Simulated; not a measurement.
# Ga2PN: the cost of one run

Program: an electronic-structure code. Level of theory: reference: DFT, HSE06, plane waves, PAW. These are calculated values, not measurements.

## (1) The system as given

The structure is trigonal, space group P3m1 (No. 156). The conventional cell has a = 3.514 Å, b = 3.514 Å, c = 5.837 Å, α = 90.00°, β = 90.00°, γ = 120.00°. Around N (site symmetry 3m) lie 4 Ga at 1.96 to 2.10 Å. P (site symmetry 3m) has 4 Ga at 2.25 to 2.35 Å as nearest neighbours. Ga (site symmetry 3m) has 1 N at 1.96 Å and 3 P at 2.25 Å as nearest neighbours. Around Ga (site symmetry 3m) lie 3 N at 2.10 Å and 1 P at 2.35 Å.

As a file:

```cif
data_structure
_symmetry_space_group_name_H-M 'P 1'
_symmetry_Int_Tables_number 1
_cell_length_a 3.5136
_cell_length_b 3.5136
_cell_length_c 5.8369
_cell_angle_alpha 90.000
_cell_angle_beta 90.000
_cell_angle_gamma 120.000
_cell_volume 62.41
loop_
_atom_site_label
_atom_site_type_symbol
_atom_site_fract_x
_atom_site_fract_y
_atom_site_fract_z
_atom_site_occupancy
N1 N 0.66667 0.33333 0.99846 1
P1 P 0.33333 0.66667 0.49583 1
Ga1 Ga 0.66667 0.33333 0.66322 1
Ga2 Ga 0.33333 0.66667 0.09248 1
```

## (2) Baseline

File input.yaml:

```yaml
crystal:
  lattice:
    - [3.5136474857, 0.0, 0.0]
    - [-1.7568237429, 3.0429079826, 0.0]
    - [0.0, 0.0, 5.8368505508]
  atoms:
    - { symbol: "N", position: [0.6666666667, 0.3333333333, -0.0015350822] }
    - { symbol: P, position: [0.3333333333, 0.6666666667, 0.4958318141] }
    - { symbol: Ga, position: [0.6666666667, 0.3333333333, 0.6632244454] }
    - { symbol: Ga, position: [0.3333333333, 0.6666666667, 0.0924788227] }
kpoints:
  mp_grid: { grid: [6, 6, 2] }
hamiltonian:
  xc: hse06
scf:
  occupations: { method: fermi_dirac, width: 0.02 }
  n_extra_bands: 5
output:
  forces: true
  stress: true
  eigenvalues: true
  write_density: true
  write_potential: true
  elf: true
  volumetric_format: npy
```

Launch:

```console
dft run input.yaml --threads 4 --pin off --max-ram 3686MiB --backend cpu --events-out ev --progress --plain --runs-dir out
```

**Question.** How long does this run take on 4 threads of Arm Neoverse N1, shared host, and how much memory does it need?

About 26 s, with a peak of 1.1 GiB.
